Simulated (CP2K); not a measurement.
**MNDOD run of C3H9AlO (SMILES CC(C)[O][AlH2])**

What is the energy difference between two shapes of C3H9AlO at MNDOD? 

The results are computed with CP2K 2026.2.

1 further run of the same task is left out (it didn't finish).

## Step 1: Starting point

C3H9AlO has 14 atoms, charge 0, and is taken as a singlet. As SMILES, `CC(C)[O][AlH2]`. Geometry: a rough force-field guess. This is one conformer, not always the lowest.

Bond lengths: C1–C2 1.491 Å, C2–C3 1.522 Å, C2–O4 1.398 Å, O4–Al5 1.811 Å, C1–H6 1.182 Å, C1–H7 1.107 Å, C1–H8 1.078 Å, C2–H9 1.147 Å, C3–H10 1.117 Å, C3–H11 1.084 Å, C3–H12 1.152 Å, Al5–H13 1.617 Å, Al5–H14 1.551 Å. Some angles: C1–C2–C3 107.9°, C1–C2–O4 113.2°, C3–C2–O4 109.4°, C2–O4–Al5 117.5°, C1–C2–H9 104.4°, C3–C2–H9 110.6°, O4–C2–H9 111.3°, C2–C1–H6 108.8°, C2–C1–H7 111.2°, C2–C1–H8 113.4°.

## Step 2: The energy at MNDOD

calc.inp

```
&GLOBAL
  PROJECT_NAME calc
  RUN_TYPE ENERGY
  PRINT_LEVEL MEDIUM
&END GLOBAL

&FORCE_EVAL
  METHOD QS
  &DFT
    &QS
      METHOD MNDOD
      EPS_DEFAULT 1.0E-10
      &SE
        &COULOMB
          CUTOFF [angstrom] 50
          RC_RANGE [angstrom] 0
        &END COULOMB
        &EXCHANGE
          CUTOFF [angstrom] 50
          RC_RANGE [angstrom] 0
        &END EXCHANGE
      &END SE
    &END QS
    ! isolated system
    &POISSON
      PERIODIC NONE
      POISSON_SOLVER ANALYTIC
    &END POISSON
    ! self-consistent field
    &SCF
      SCF_GUESS ATOMIC
      EPS_SCF 1.0E-07
      MAX_SCF 40
      &OT
        MINIMIZER DIIS
        PRECONDITIONER FULL_ALL
      &END OT
      &OUTER_SCF
        EPS_SCF 1.0E-07
        MAX_SCF 8
      &END OUTER_SCF
    &END SCF
    &PRINT
      &MOMENTS
        PERIODIC F
        REFERENCE COM
        MAX_MOMENT 1
      &END MOMENTS
      &MO_CUBES
        NLUMO 3
        NHOMO -1
        WRITE_CUBE F
      &END MO_CUBES
      &HIRSHFELD OFF
      &END HIRSHFELD
    &END PRINT
  &END DFT
  &SUBSYS
    ! box in angstrom
    &CELL
      ABC 13.8 14.6 15.2
      PERIODIC NONE
    &END CELL
    &COORD
      C     -1.192800     0.320800     1.266500
      C     -0.085500     0.097900     0.293700
      C      0.265400    -1.382800     0.315900
      O     -0.414700     0.477200    -1.010500
      Al     0.932200     1.034900    -2.085200
      H     -1.507500     1.459800     1.230700
      H     -2.107500    -0.224700     0.964900
      H     -0.914400     0.115000     2.287200
      H      0.784400     0.724500     0.702300
      H      1.172800    -1.570700    -0.307100
      H     -0.561600    -2.010400     0.004200
      H      0.594500    -1.679300     1.379000
      H      1.291800     2.611600    -2.096500
      H      1.730000    -0.003300    -2.916200
    &END COORD
    &TOPOLOGY
      &CENTER_COORDINATES
      &END CENTER_COORDINATES
    &END TOPOLOGY
  &END SUBSYS
&END FORCE_EVAL
```

Started as:

```bash
OMP_NUM_THREADS=1 cp2k.psmp -i calc.inp -o calc.out
```

The program printed:

```text
CP2K| version string:                                       CP2K version 2026.2
[...]
 GLOBAL| Method name                                                        CP2K
[...]
 GLOBAL| Run type                                                         ENERGY
[...]
                             - Atoms:                                         14
[...]
                             - Spherical basis functions:                     34
[...]
 Number of electrons:                                                         30
[...]
     1 OT DIIS     0.15E+00    0.1     0.29324162       -24.6507554398 -2.47E+01
[...]
     8 OT DIIS     0.15E+00    0.0     0.00000006       -32.4433762073 -1.05E-11
  *** SCF run converged in     8 steps ***
  Core-core repulsion energy [eV]:                           2271.01760336125972
  Core Hamiltonian energy [eV]:                             -1365.57415519557821
  Two-electron integral energy [eV]:                        -3576.54522349199260
  Electronic energy [eV]:                                   -3153.84676694157451
  Total energy [eV]:                                         -882.82916358031491
  Atomic reference energy [eV]:                               880.58197835231567
  Heat of formation [kcal/mol]:                               -51.82132654320793
[...]
 SE_DIPOLE| Moment [Debye]         -0.13123349       0.68385904      -1.03995606
 SE_DIPOLE| Derivative [a.u.]       0.00000000       0.00000000       0.00000000
 *** WARNING in qs_scf_post_se.F:140 :: Printing of MO cube files not ***
 *** implemented for Semi-Empirical method.                           ***
 ENERGY| Total FORCE_EVAL ( QS ) energy [hartree]            -32.443376207329734
[...]
```

Run time: 2.8 s. Hardware: 1 thread of Intel Xeon Platinum 8175M at 2.50GHz (Skylake/Cascade Lake), shared host; peak memory 0.19 GiB.

## Step 3: The distorted shape

gas.inp

```
&FORCE_EVAL
    METHOD Quickstep
    &DFT
        CHARGE 0
        MULTIPLICITY 1
        &QS
            METHOD MNDOD
            EPS_DEFAULT 1.0E-10
            &SE
                &COULOMB
                    CUTOFF [angstrom] 50
                    RC_RANGE [angstrom] 0
                &END COULOMB
                &EXCHANGE
                    CUTOFF [angstrom] 50
                    RC_RANGE [angstrom] 0
                &END EXCHANGE
            &END SE
        &END QS
        &POISSON
            PERIODIC NONE
            POISSON_SOLVER ANALYTIC
        &END POISSON
        &SCF
            SCF_GUESS ATOMIC
            EPS_SCF 1.0E-07
            MAX_SCF 40
            &OT ON
                MINIMIZER DIIS
                PRECONDITIONER FULL_ALL
            &END OT
            &OUTER_SCF
                EPS_SCF 1.0E-07
                MAX_SCF 8
            &END OUTER_SCF
        &END SCF
        &PRINT
            &MOMENTS
                PERIODIC F
                REFERENCE COM
                MAX_MOMENT 1
            &END MOMENTS
            &MO_CUBES
                NLUMO 3
                NHOMO -1
                WRITE_CUBE F
            &END MO_CUBES
            &HIRSHFELD OFF
            &END HIRSHFELD
        &END PRINT
    &END DFT
    &SUBSYS
        &CELL
            ABC [angstrom] 13.9 14.8 15
            PERIODIC NONE
        &END CELL
        &COORD
            C     -1.136722     0.496011     1.302952
            C     -0.014946     0.119563     0.291552
            C      0.371629    -1.408705     0.333235
            O     -0.542013     0.565840    -1.001799
            Al     1.127144     1.098997    -2.031892
            H     -1.492885     1.376538     1.168109
            H     -2.134671    -0.183919     0.986406
            H     -0.855884    -0.104949     2.189113
            H      0.798898     0.697435     0.682425
            H      1.151576    -1.646633    -0.303477
            H     -0.486287    -2.081315    -0.086197
            H      0.505004    -1.594248     1.262235
            H      1.319560     2.677116    -2.128170
            H      1.737222    -0.003315    -2.859106
        &END COORD
        &TOPOLOGY
            &CENTER_COORDINATES
            &END CENTER_COORDINATES
        &END TOPOLOGY
    &END SUBSYS
&END FORCE_EVAL
&GLOBAL
    PROJECT gas
    RUN_TYPE ENERGY
    PRINT_LEVEL MEDIUM
&END GLOBAL
```

Started as:

```bash
OMP_NUM_THREADS=1 cp2k.psmp -i gas.inp -o gas.out
```

The program printed:

```text
CP2K| version string:                                       CP2K version 2026.2
[...]
 GLOBAL| Method name                                                        CP2K
[...]
 GLOBAL| Run type                                                         ENERGY
[...]
                             - Atoms:                                         14
[...]
                             - Spherical basis functions:                     34
[...]
 Number of electrons:                                                         30
[...]
     1 OT DIIS     0.15E+00    0.0     0.29839730       -24.6457149278 -2.46E+01
[...]
     9 OT DIIS     0.15E+00    0.0     0.00000004       -32.3545245101 -4.11E-12
  *** SCF run converged in     9 steps ***
  Core-core repulsion energy [eV]:                           2243.38292551900167
  Core Hamiltonian energy [eV]:                             -1365.12717744580982
  Two-electron integral energy [eV]:                        -3517.33426802554368
  Electronic energy [eV]:                                   -3123.79431145858143
  Total energy [eV]:                                         -880.41138593957976
  Atomic reference energy [eV]:                               880.58197835231567
  Heat of formation [kcal/mol]:                                 3.93395480534370
[...]
 SE_DIPOLE| Moment [Debye]         -2.27680874       0.25285423      -1.12935010
 SE_DIPOLE| Derivative [a.u.]       0.00000000       0.00000000       0.00000000
 *** WARNING in qs_scf_post_se.F:140 :: Printing of MO cube files not ***
 *** implemented for Semi-Empirical method.                           ***
 ENERGY| Total FORCE_EVAL ( QS ) energy [hartree]            -32.354524510059193
[...]
```

Run time: 2.6 s. Hardware: 1 thread of Intel Xeon Platinum 8175M at 2.50GHz (Skylake/Cascade Lake), shared host; peak memory 0.19 GiB.

## Step 4: What came out

At MNDOD:

```
                              quantity           value
             first shape: total energy    -32.44338 Eh
            first shape: dipole moment          1.25 D
        first shape: heat of formation  -51.8 kcal/mol
         distorted shape: total energy    -32.35452 Eh
        distorted shape: dipole moment          2.55 D
    distorted shape: heat of formation    3.9 kcal/mol
energy change with the atoms displaced        2.418 eV
```

**Reading.** With the atoms displaced the energy rises by 2.42 eV (56 kcal/mol). The first shape isn't relaxed at this level, so the change isn't measured from a minimum.
